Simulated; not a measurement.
# IO: from a guess to a relaxed structure, part 2 of 2

Aim: relax a trial structure of IO and see where it ends.

DFT PBE+D3(BJ), scalar-relativistic, plane waves, PAW. The steps go on from the part before.

## 5. Coarse relaxation, continued

The end of the coarse run is made exact in the group found at a tolerance of 0.06 Å and reduced to its primitive cell. The moments had died out, so spin is switched off.

The input, input.yaml:

```yaml
crystal:
  lattice:
    - [3.2581608151, 0.0, 0.0]
    - [-1.6290804075, 2.8216500355, 0.0]
    - [0.0, 0.0, 3.6844550025]
  atoms:
    - { symbol: I, position: [0.0, 0.0, 0.5] }
    - { symbol: O, position: [0.6666666667, 0.3333333333, 0.0] }
basis:
  ecutwfc: 420
kpoints:
  mp_grid: { grid: [6, 6, 6] }
hamiltonian:
  xc: pbe
  dispersion: d3bj
scf:
  occupations: { method: gaussian, width: 0.1 }
  lower_state_search: "off"
output:
  forces: true
  stress: true
  eigenvalues: true
relax:
  adjacent_minimum: "off"
  f_tol: 0.04
  max_steps: 70
  cell: { stress_tol: 0.4 }
```

Launch:

```console
$ dft run input.yaml --threads 1 --pin off --max-ram 2560MiB --backend cpu --events-out ev --progress --plain --runs-dir out
```

What it wrote, shortened:

```text
Warning: RAYON_NUM_THREADS=1 ignored (pool sized by the plan → 1); use --threads N
[...]
Pseudopotentials: kind: paw
Pseudopotential: I, paw, valence charge 17, recommended cutoff 420 eV (normal), I.paw
Pseudopotential: O, paw, valence charge 6, recommended cutoff 420 eV (normal), O.paw
Functional definition: PBE
[...]
Crystal: 2 atoms, lattice volume = 33.873 Å³
Basis set: ecut = 420 eV, 685 PW (Γ), exchange–correlation on 48×48×50 points (8 copies of the dense FFT grid, shifted against one another)
Bands: 16, of which v1, the nominal top of the filled ones, is band 12 counted from 1 (11 counted from 0)
Symmetry: 12 space group operations
Space group: P-6m2 (ITA 187), of the structure as read, at distance tolerance 3.2e-5 Å
k-points: 28 of 216 (time reversal used)
[...]
       -0.013730       0.000000       0.000000
        0.000000      -0.013730       0.000000
        0.000000       0.000000      -0.093805
  P = ⅓ Tr σ = -0.0404 GPa (-0.404 kbar)
--- Band table (eV; the first three rows and the last of 28) ---
  k-point 0: bands = ["-35.4473", "-35.3984", "-35.3984", "-35.3425", "-35.3425", "-7.6841", "-2.1112", "5.6628", "8.6106", "8.6106", "12.5238", "12.5238", "13.0739", "16.8928", "20.3709", "22.0619"]
[...]
--- Relaxed structure (3 steps of the walk, 2 accepted, 1 SCFs on fresh bases) ---
  F+E_penalty+E_count = -8076.70793153 eV   max|allowed force component| = 9.252e-18 eV/Å   (the final SCF, on the basis selected at the relaxed cell)
  cell:  # Å, volume = 34.0167 Å³
    - [3.2789158345832683, -2.905153776704486e-11, -1.0957046360276657e-30]
    - [-1.639457917266475, 2.8396244096346903, 1.0704840944828901e-19]
    - [-5.84834298378341e-34, 1.397817031657838e-19, 3.653430169122286]
  atoms:
    - { symbol: I, position: [-3.7007434155248955e-17, 0.0, 0.49999999999999994] }
    - { symbol: O, position: [0.6666666666666667, 0.33333333333333337, 1.504632769052528e-36] }
```

Wall time 14 s (1 thread of Arm Neoverse N1, shared host); peak memory 0.29 GiB.

Step by step:

```
step  energy from step 1 (eV/cell)  largest force component (eV/Å)  pressure (GPa)  volume (Å³)
   1                        0.0000                          0.0000           -0.06        33.87
   2                        0.0020                          0.0000            0.24        34.09
   3                       -0.0018                          0.0000           -0.06        34.02
   4                       -0.0022                          0.0000           -0.04        34.02
```

Step 1 is the start. Step 4 repeats the geometry before it on a plane-wave basis chosen anew for that cell, so its energy need not be comparable with the rows above. Step 2 was tried and not accepted.

|  | before | after | change |
| --- | --- | --- | --- |
| a (Å) | 3.258 | 3.279 | +0.6 % |
| b (Å) | 3.258 | 3.279 | +0.6 % |
| c (Å) | 3.684 | 3.653 | -0.8 % |
| volume (Å³/atom) | 16.94 | 17.01 | +0.4 % |
| shortest distance (Å) | 2.633 | 2.631 | -0.1 % |
| space group (0.01 Å) | P-6m2 | P-6m2 | same |

Forces and stress were held to the start's 12 operations: a distortion of lower symmetry was not tested.

## 6. Relaxation on the finer mesh

The end of the coarse run is made exact in the group found at a tolerance of 0.06 Å and reduced to its primitive cell.

The input, input.yaml:

```yaml
crystal:
  lattice:
    - [3.2789158346, 0.0, 0.0]
    - [-1.6394579173, 2.8396244096, 0.0]
    - [0.0, 0.0, 3.6534301691]
  atoms:
    - { symbol: I, position: [0.0, 0.0, 0.5] }
    - { symbol: O, position: [0.6666666667, 0.3333333333, 0.0] }
basis:
  ecutwfc: 420
kpoints:
  mp_grid: { grid: [18, 18, 16] }
hamiltonian:
  xc: pbe
  dispersion: d3bj
scf:
  occupations: { method: gaussian, width: 0.1 }
output:
  forces: true
  stress: true
  eigenvalues: true
  write_density: true
  write_potential: true
  elf: true
  volumetric_format: npy
relax:
  adjacent_minimum: "off"
  f_tol: 0.01
  max_steps: 80
  cell: { stress_tol: 0.05 }
```

Launch:

```console
$ dft run input.yaml --threads 1 --pin off --max-ram 2560MiB --backend cpu --events-out ev --progress --plain --runs-dir out
```

What it wrote:

```text
Warning: RAYON_NUM_THREADS=1 ignored (pool sized by the plan → 1); use --threads N
[... 9 set-up lines as earlier in the session ...]
Crystal: 2 atoms, lattice volume = 34.017 Å³
Basis set: ecut = 420 eV, 673 PW (Γ), exchange–correlation on 48×48×50 points (8 copies of the dense FFT grid, shifted against one another)
Bands: 16, of which v1, the nominal top of the filled ones, is band 12 counted from 1 (11 counted from 0)
[... 2 set-up lines as earlier in the session ...]
k-points: 333 of 5184 (time reversal used)
[... 5 set-up lines as earlier in the session ...]
Initial density: superposition of atomic densities (neutral atoms: chi_scale 0, normalization atom), corrected by the library's trained network
[... 2 set-up lines as earlier in the session ...]
SCF iter   1: F=—  HF=-8076.686473 eV  |F-HF|=—  |Δ(HF+E_count)|=         —  Δρ=2.64e-3  dr2=1.11e-3  ethr=1.77e-3  ⟨swp⟩=5.2  Hψ=29752  notcnv=0
preconditioner: auto → LDOS  [metal: Δε(μ)=0.005 eV  Ē_g=13.752 eV  σ=0.100 eV  W_gap=0.03  n_scr=8 (ndim 8)  ℏωp=23.0 eV  f_vac=0.013  D(μ)=1.54/eV (n_scr^D=20)  β→1.0]
SCF iter   2: F=—  HF=-8076.686943 eV  |F-HF|=—  |Δ(HF+E_count)|=   4.70e-4  Δρ=5.05e-4  dr2=7.04e-5  ethr=4.80e-6  ⟨swp⟩=2.0  Hψ=10149  notcnv=0
preconditioner: auto → none  [metal: Δε(μ)=0.009 eV  Ē_g=13.753 eV  σ=0.100 eV  W_gap=0.05  n_scr=8 (ndim 8)  ℏωp=23.0 eV  f_vac=0.009  D(μ)=1.54/eV (n_scr^D=20)  β→0.5]
SCF iter   3: F=—  HF=-8076.686966 eV  |F-HF|=—  |Δ(HF+E_count)|=   2.23e-5  Δρ=5.26e-4  dr2=1.09e-4  ethr=3.06e-7  ⟨swp⟩=2.0  Hψ=7257  notcnv=0  defer=4
SCF iter   4: F=—  HF=-8076.686949 eV  |F-HF|=—  |Δ(HF+E_count)|=   1.71e-5  Δρ=7.86e-5  dr2=1.35e-6  ethr=3.06e-7  ⟨swp⟩=1.8  Hψ=5734  notcnv=0  defer=4
iter 5 did not close the SCF: its close was put off for the readings that it lacked (scf_convergence_deferred on its scf_iter line)
SCF iter   5: F=-8076.686950 eV  HF=-8076.686950 eV  |F-HF|=3.47e-8  |Δ(HF+E_count)|=   1.37e-6  Δρ=1.67e-5  dr2=7.11e-8  ethr=5.86e-9  ⟨swp⟩=2.0  Hψ=7358  notcnv=0  defer=4
SCF iter   6: F=-8076.686950 eV  HF=-8076.686950 eV  |F-HF|=8.57e-10  |Δ(HF+E_count)|=   3.93e-9  Δρ=2.23e-6  dr2=5.84e-10  ethr=3.09e-10  ⟨swp⟩=8.3  Hψ=36634  notcnv=0
SCF 1 converged in 6 iterations: F = -8076.686950 eV  dr2 = 5.84e-10
relax step   1: F+E_penalty+E_count = -8076.68694991 eV  Δ(F+E_penalty+E_count) = +0.000e0 eV  max|allowed force component| = 1.388e-17 eV/Å  Δτ_max = 0.0000 Å  P = +0.045 GPa  Ω = 34.017 Å³  (6 SCF iters, dr2 threshold 1.00e-7 eV, accepted)
Crystal: 2 atoms, lattice volume = 34.177 Å³
Initial density: handed on by an earlier stage of this run
Initial wavefunctions: those handed on with the density
iter 1 solved again at ethr=2.64e-6 eV; its pass at ethr=3.10e-3 eV (dr2=6.07e-4 eV) is discarded
SCF iter   1: F=—  HF=-8076.686808 eV  |F-HF|=—  |Δ(HF+E_count)|=         —  Δρ=1.03e-3  dr2=5.04e-4  ethr=2.64e-6  ⟨swp⟩=2.1  Hψ=37309  notcnv=0
preconditioner: auto → none  [metal: Δε(μ)=0.007 eV  Ē_g=13.732 eV  σ=0.100 eV  W_gap=0.04  n_scr=8 (ndim 8)  ℏωp=22.9 eV  f_vac=0.009  D(μ)=1.54/eV (n_scr^D=20)]
SCF iter   2: F=—  HF=-8076.686748 eV  |F-HF|=—  |Δ(HF+E_count)|=   6.00e-5  Δρ=4.70e-4  dr2=1.07e-4  ethr=2.19e-6  ⟨swp⟩=1.1  Hψ=5366  notcnv=0
SCF iter   3: F=—  HF=-8076.686721 eV  |F-HF|=—  |Δ(HF+E_count)|=   2.68e-5  Δρ=4.47e-5  dr2=3.76e-7  ethr=4.65e-7  ⟨swp⟩=1.7  Hψ=5896  notcnv=0
iter 4 did not close the SCF: its close was put off for the readings that it lacked (scf_convergence_deferred on its scf_iter line)
SCF iter   4: F=-8076.686722 eV  HF=-8076.686722 eV  |F-HF|=1.24e-8  |Δ(HF+E_count)|=   4.11e-7  Δρ=1.36e-5  dr2=2.95e-8  ethr=1.63e-9  ⟨swp⟩=2.0  Hψ=8404  notcnv=0
iter 5 did not close the SCF: its close was put off for the readings that it lacked (scf_convergence_deferred on its scf_iter line)
SCF iter   5: F=-8076.686722 eV  HF=-8076.686722 eV  |F-HF|=9.09e-13  |Δ(HF+E_count)|=   2.31e-8  Δρ=2.70e-6  dr2=1.64e-9  ethr=1.28e-10  ⟨swp⟩=2.1  Hψ=7310  notcnv=0
SCF iter   6: F=-8076.686722 eV  HF=-8076.686722 eV  |F-HF|=6.55e-11  |Δ(HF+E_count)|=  8.49e-10  Δρ=6.15e-7  dr2=1.31e-10  ethr=7.11e-12  ⟨swp⟩=6.2  Hψ=31790  notcnv=0
SCF 2 converged in 6 iterations: F = -8076.686722 eV  dr2 = 1.31e-10
relax step   2: F+E_penalty+E_count = -8076.68672164 eV  Δ(F+E_penalty+E_count) = +2.283e-4 eV  max|allowed force component| = 1.619e-17 eV/Å  Δτ_max = 0.0000 Å  P = +0.015 GPa  Ω = 34.177 Å³  energy of the carried Pulay correction = -4.217e-4 eV  (6 SCF iters, dr2 threshold 2.00e-7 eV, accepted)
Crystal: 2 atoms, lattice volume = 34.129 Å³
iter 1 solved again at ethr=2.90e-7 eV; its pass at ethr=3.10e-3 eV (dr2=6.68e-5 eV) is discarded
SCF iter   1: F=—  HF=-8076.687256 eV  |F-HF|=—  |Δ(HF+E_count)|=         —  Δρ=3.97e-4  dr2=7.59e-5  ethr=2.90e-7  ⟨swp⟩=3.0  Hψ=35659  notcnv=0
preconditioner: auto → none  [metal: Δε(μ)=0.014 eV  Ē_g=13.739 eV  σ=0.100 eV  W_gap=0.08  n_scr=8 (ndim 8)  ℏωp=22.9 eV  f_vac=0.009  D(μ)=1.55/eV (n_scr^D=20)]
SCF iter   2: F=—  HF=-8076.687233 eV  |F-HF|=—  |Δ(HF+E_count)|=   2.34e-5  Δρ=1.83e-4  dr2=1.56e-5  ethr=2.90e-7  ⟨swp⟩=1.0  Hψ=5334  notcnv=0
iter 3 did not close the SCF: its close was put off for the readings that it lacked (scf_convergence_deferred on its scf_iter line)
SCF iter   3: F=-8076.687231 eV  HF=-8076.687231 eV  |F-HF|=2.21e-8  |Δ(HF+E_count)|=   1.54e-6  Δρ=1.82e-5  dr2=8.98e-8  ethr=6.78e-8  ⟨swp⟩=1.2  Hψ=5480  notcnv=0
iter 4 did not close the SCF: its close was put off for the readings that it lacked (scf_convergence_deferred on its scf_iter line)
SCF iter   4: F=-8076.687232 eV  HF=-8076.687232 eV  |F-HF|=3.93e-9  |Δ(HF+E_count)|=   2.24e-8  Δρ=4.07e-6  dr2=1.79e-9  ethr=3.90e-10  ⟨swp⟩=2.6  Hψ=9594  notcnv=0
iter 5 did not close the SCF: its close was put off for the readings that it lacked (scf_convergence_deferred on its scf_iter line)
SCF iter   5: F=-8076.687232 eV  HF=-8076.687232 eV  |F-HF|=1.08e-10  |Δ(HF+E_count)|=   4.33e-9  Δρ=7.16e-7  dr2=7.85e-11  ethr=7.78e-12  ⟨swp⟩=2.5  Hψ=8499  notcnv=0
SCF iter   6: F=-8076.687232 eV  HF=-8076.687232 eV  |F-HF|=5.46e-12  |Δ(HF+E_count)|=  1.45e-10  Δρ=1.21e-7  dr2=3.70e-12  ethr=1.00e-12  ⟨swp⟩=6.1  Hψ=31008  notcnv=0
SCF 3 converged in 6 iterations: F = -8076.687232 eV  dr2 = 3.70e-12
relax step   3: F+E_penalty+E_count = -8076.68723153 eV  Δ(F+E_penalty+E_count) = -5.099e-4 eV  max|allowed force component| = 6.939e-18 eV/Å  Δτ_max = 0.0000 Å  P = -0.034 GPa  Ω = 34.129 Å³  energy of the carried Pulay correction = -2.859e-4 eV  (6 SCF iters, dr2 threshold 2.00e-7 eV, accepted)
Initial wavefunctions: pseudopotential atomic-orbital guess (no wavefunctions were taken with the density)
iter 1 solved again at ethr=1.45e-7 eV; its pass at ethr=3.10e-3 eV (dr2=3.32e-5 eV) is discarded
SCF iter   1: F=—  HF=-8076.687481 eV  |F-HF|=—  |Δ(HF+E_count)|=         —  Δρ=1.51e-4  dr2=2.29e-7  ethr=1.45e-7  ⟨swp⟩=2.8  Hψ=42378  notcnv=0
preconditioner: auto → none  [metal: Δε(μ)=0.015 eV  Ē_g=13.737 eV  σ=0.100 eV  W_gap=0.09  n_scr=8 (ndim 8)  ℏωp=22.9 eV  f_vac=0.010  D(μ)=1.55/eV (n_scr^D=20)]
SCF iter   2: F=—  HF=-8076.687521 eV  |F-HF|=—  |Δ(HF+E_count)|=   4.05e-5  Δρ=7.47e-5  dr2=4.82e-8  ethr=9.97e-10  ⟨swp⟩=2.0  Hψ=6855  notcnv=0
SCF iter   3: F=—  HF=-8076.687539 eV  |F-HF|=—  |Δ(HF+E_count)|=   1.82e-5  Δρ=6.37e-6  dr2=8.78e-10  ethr=2.09e-10  ⟨swp⟩=2.0  Hψ=7228  notcnv=0
SCF iter   4: F=—  HF=-8076.687539 eV  |F-HF|=—  |Δ(HF+E_count)|=   1.25e-7  Δρ=2.91e-7  dr2=2.00e-11  ethr=3.82e-12  ⟨swp⟩=2.0  Hψ=7531  notcnv=0
iter 5 did not close the SCF: its close was put off for the readings that it lacked (scf_convergence_deferred on its scf_iter line)
SCF iter   5: F=-8076.687539 eV  HF=-8076.687539 eV  |F-HF|=4.55e-12  |Δ(HF+E_count)|=  6.09e-11  Δρ=9.04e-8  dr2=2.01e-12  ethr=1.00e-12  ⟨swp⟩=1.0  Hψ=5338  notcnv=0
iter 6 did not close the SCF: its close was put off for the readings that it lacked (scf_convergence_deferred on its scf_iter line)
SCF iter   6: F=-8076.687539 eV  HF=-8076.687539 eV  |F-HF|=9.09e-13  |Δ(HF+E_count)|=  1.82e-12  Δρ=8.94e-9  dr2=1.27e-14  ethr=1.00e-12  ⟨swp⟩=1.0  Hψ=5344  notcnv=0
iter 7 did not close the SCF: its close was put off for the readings that it lacked (scf_convergence_deferred on its scf_iter line)
SCF iter   7: F=-8076.687539 eV  HF=-8076.687539 eV  |F-HF|=1.82e-12  |Δ(HF+E_count)|=  9.09e-13  Δρ=2.58e-9  dr2=1.54e-15  ethr=1.00e-12  ⟨swp⟩=1.1  Hψ=5345  notcnv=0
iter 8 did not close the SCF: its close was put off for the readings that it lacked (scf_convergence_deferred on its scf_iter line)
SCF iter   8: F=-8076.687539 eV  HF=-8076.687539 eV  |F-HF|=0.00e0  |Δ(HF+E_count)|=  9.09e-13  Δρ=4.77e-10  dr2=4.18e-17  ethr=1.00e-12  ⟨swp⟩=1.1  Hψ=5355  notcnv=0
SCF iter   9: F=-8076.687539 eV  HF=-8076.687539 eV  |F-HF|=1.82e-12  |Δ(HF+E_count)|=  9.09e-13  Δρ=6.81e-11  dr2=5.88e-19  ethr=1.00e-12  ⟨swp⟩=3.5  Hψ=21207  notcnv=0
SCF 4 converged in 9 iterations: F = -8076.687539 eV  dr2 = 5.88e-19
relax step   4: F+E_penalty+E_count = -8076.68753936 eV  Δ(F+E_penalty+E_count) = -3.078e-4 eV  max|allowed force component| = 2.313e-17 eV/Å  Δτ_max = 0.0000 Å  P = -0.019 GPa  Ω = 34.129 Å³  stress off target by 3.86e-2 GPa  SCF on the basis re-selected at this cell (its energy is not comparable with the rows above)  (9 SCF iters)
basis re-selected at this cell: Δ(F+E_penalty+E_count) = -3.078e-4 eV, ΔP = +0.015 GPa vs the last step (what re-selecting the basis moved, of the pressure what is left beyond the Pulay correction that the steps carried, after the strain that the cell walked since its last selection, with what the two solves' SCF thresholds leave and, on support functions, any second-order correction that the steps lacked; it is no measure of the basis error at this ecutwfc). This SCF's stress stands 3.86e-2 GPa from its target on what of the cell is left free (relax.cell.stress_tol is 5.00e-2 GPa) and its largest allowed force component is 2.31e-17 eV/Å (relax.f_tol is 1.00e-2 eV/Å): within both
SCF converged after 9 iterations
Free energy (F): -8076.687539 eV
Harris-Foulkes:  -8076.687539 eV  (|F-HF|=1.82e-12)
Internal energy: -8076.679788 eV  (E = F + TS)
E sigma→0 (E₀):  -8076.683664 eV
Entropy (-TS):   -0.007751 eV (-3.876 meV/atom)
Fermi energy:    11.150554 eV
--- Per-component energies (eV) ---
  E_band       = -302.155008
  E_kinetic    = 360.822375
  E_local      = -1716.261681  (includes V_loc(G=0)·N_el)
  E_nonlocal   = -46.071406
  E_hartree    = 882.051004
  E_xc         = -201.814664
  E_vxc        = -222.630319  (∫ρ·V_xc dr)
  E_paw        = -4968.024650  (= ΣΔE_a)
  E_vpaw       = -442.118349  (= ΣTr[D̂ρ^β])
  E_aug_tail   = 0.002363  (compensation charges beyond the density's cutoff)
  E_ewald      = -2386.805022
  E_disp       = -0.578109  (pairwise vdW)
  E_smearing   = -0.007751  (= −TS)
  E_closure    = -0.000000  (closes the sum)
  Σ components = -8076.687539   (vs F -8076.687539, Δ=0.00e0)
--- Forces (eV/Å), atoms counted from 1 ---
  atom   1  I     -0.00000000    -0.00000000     0.00000000
  atom   2  O     -0.00000000    -0.00000000     0.00000000
  max |Σ_I F_I| component: 1.20e-16 eV/Å
--- Stress (GPa, compression-positive) ---
       -0.009007      -0.000000      -0.000000
       -0.000000      -0.009007      -0.000000
       -0.000000      -0.000000      -0.038596
  P = ⅓ Tr σ = -0.0189 GPa (-0.189 kbar)
--- Band table (eV; the first three rows and the last of 333) ---
  k-point 0: bands = ["-35.4890", "-35.4397", "-35.4397", "-35.3812", "-35.3812", "-7.7291", "-2.1204", "5.6710", "8.5186", "8.5186", "12.4144", "12.4144", "13.0130", "16.8141", "20.2445", "21.9908"]
  k-point 1: bands = ["-35.4888", "-35.4398", "-35.4398", "-35.3812", "-35.3812", "-7.7027", "-2.1896", "5.7350", "8.5339", "8.5339", "12.4072", "12.4072", "12.8544", "16.9928", "20.2989", "21.9399"]
  k-point 2: bands = ["-35.4883", "-35.4399", "-35.4399", "-35.3812", "-35.3812", "-7.6246", "-2.3858", "5.9191", "8.5785", "8.5785", "12.3859", "12.3859", "12.4464", "17.4607", "20.4636", "21.8066"]
  k-point 332: bands = ["-35.4720", "-35.4462", "-35.4458", "-35.3697", "-35.3696", "-6.1912", "-1.3654", "4.3898", "5.1327", "6.4286", "7.5434", "12.1459", "12.6926", "19.4824", "22.1356", "23.9925"]
--- Relaxed structure (3 steps of the walk, 3 accepted, 1 SCFs on fresh bases) ---
  F+E_penalty+E_count = -8076.68753936 eV   max|allowed force component| = 2.313e-17 eV/Å   (the final SCF, on the basis selected at the relaxed cell)
  cell:  # Å, volume = 34.1289 Å³
    - [3.2919964483999875, 1.0394545128700812e-33, 4.06082819182048e-20]
    - [-1.6459982241999938, 2.850952553482537, -2.0304140959101276e-20]
    - [4.5246517373414184e-20, 1.4477248991407643e-33, 3.636410234875827]
  atoms:
    - { symbol: I, position: [-3.700743415524895e-17, -1.3564680863176394e-34, 0.5] }
    - { symbol: O, position: [0.6666666666666667, 0.33333333333333337, -6.770847460736376e-36] }
```

Run time: 2.5 min. Hardware: 1 thread of Arm Neoverse N1, shared host; peak memory 0.49 GiB.

Step by step:

```csv
step,E - E(step 1) (eV/cell),largest force component (eV/Å),pressure (GPa),volume (Å³)
1,0.0000,0.0000,0.04,34.02
2,0.0002,0.0000,0.01,34.18
3,-0.0003,0.0000,-0.03,34.13
4,-0.0006,0.0000,-0.02,34.13
```

Step 1 is the start. Step 4 repeats the geometry before it on a plane-wave basis chosen anew for that cell, so its energy need not be comparable with the rows above.

|  | before | after | change |
| --- | --- | --- | --- |
| a (Å) | 3.279 | 3.292 | +0.4 % |
| b (Å) | 3.279 | 3.292 | +0.4 % |
| c (Å) | 3.653 | 3.636 | -0.5 % |
| volume (Å³/atom) | 17.01 | 17.06 | +0.3 % |
| shortest distance (Å) | 2.631 | 2.630 | 0.0 % |
| space group (0.01 Å) | P-6m2 | P-6m2 | same |

The run keeps the 12 symmetry operations of the start, so it could not have lowered the symmetry.

Density in a lattice plane of the grid's cell (edges 3.29 and 3.64 Å, at 0.333 of the third edge), which holds O.

Values in e/Å³, 12 rows by 10 columns:
```
0.18 0.09 0.08 0.13 0.41 1.69 4.33 4.99 2.51 0.66
0.17 0.13 0.13 0.15 0.27 0.68 1.44 1.66 0.92 0.36
0.21 0.24 0.24 0.22 0.21 0.28 0.40 0.44 0.32 0.23
0.32 0.42 0.43 0.35 0.24 0.18 0.16 0.16 0.18 0.23
0.46 0.63 0.66 0.51 0.32 0.18 0.12 0.11 0.16 0.27
0.52 0.72 0.75 0.58 0.35 0.19 0.12 0.11 0.16 0.30
0.46 0.63 0.66 0.51 0.32 0.18 0.12 0.11 0.16 0.27
0.32 0.42 0.43 0.35 0.24 0.18 0.16 0.16 0.18 0.23
0.21 0.24 0.24 0.22 0.21 0.28 0.40 0.44 0.32 0.23
0.17 0.13 0.13 0.15 0.27 0.68 1.44 1.66 0.92 0.36
0.18 0.09 0.08 0.13 0.41 1.69 4.33 4.99 2.51 0.66
0.19 0.08 0.07 0.14 0.51 2.50 6.35 7.17 3.76 0.87
```
Columns run along the first of these edges and rows up along the second, over one cell in 10 and 12 even steps from the bottom left corner. Atoms in the plane (fractional): O at (0.67, 1.00).

ELF in the same plane.

Values, 12 rows by 10 columns:
```
0.24 0.08 0.06 0.15 0.55 0.80 0.73 0.67 0.80 0.67
0.16 0.18 0.19 0.15 0.30 0.64 0.78 0.78 0.71 0.42
0.28 0.44 0.47 0.34 0.20 0.27 0.43 0.46 0.32 0.21
0.49 0.60 0.61 0.55 0.34 0.15 0.12 0.12 0.14 0.27
0.60 0.64 0.65 0.63 0.51 0.23 0.08 0.07 0.17 0.41
0.63 0.65 0.65 0.64 0.55 0.27 0.08 0.07 0.20 0.46
0.60 0.64 0.65 0.63 0.51 0.23 0.08 0.07 0.17 0.41
0.49 0.60 0.61 0.55 0.34 0.15 0.12 0.12 0.14 0.27
0.28 0.44 0.47 0.34 0.20 0.27 0.43 0.46 0.32 0.21
0.16 0.18 0.19 0.15 0.30 0.64 0.78 0.78 0.71 0.42
0.24 0.08 0.06 0.15 0.55 0.80 0.73 0.67 0.80 0.67
0.33 0.06 0.04 0.19 0.65 0.81 0.57 0.43 0.77 0.75
```
Columns run along the first of these edges and rows up along the second, over one cell in 10 and 12 even steps from the bottom left corner. Atoms in the plane (fractional): O at (0.67, 1.00).

Both are smooth fields of the valence electrons: close to the nuclei they are not physical.

Outside the cores ELF peaks at 0.83 in the shell around O, 0.6 Å from O; 0.66 on the I–I line, 1.2 Å from I; 0.62 in the shell around I, 0.9 Å from I.

## 7. Results

This closing draws on all 2 parts. Changes of volume or cell count from the first structure of part 1.

| quantity | value |
| --- | --- |
| symmetry at the end (tolerance 0.05 Å) | space group P-6m2 (No. 187) |
| conventional cell | a = 3.292 Å, b = 3.292 Å, c = 3.636 Å, α = 90.00°, β = 90.00°, γ = 120.00° |
| volume | 17.06 Å³/atom |
| energy over the elements (uncorrected; H, N, O, F and Cl as molecules) | +0.74 eV/atom |
| gap on the mesh | none (metal) |

In words: The space group P-6m2 (No. 187) is kept, and the volume per atom shrinks by 43.3 % from the first guess. With a positive formation energy it can't be a ground state. No finished test with a distortion of lower symmetry is shown, so the end may be a saddle point. Spin-orbit coupling is left out for I. Some metallic runs here have no spin polarisation while others do; where cell and settings agree, the difference is what magnetism gains. Other magnetic orders were not searched.
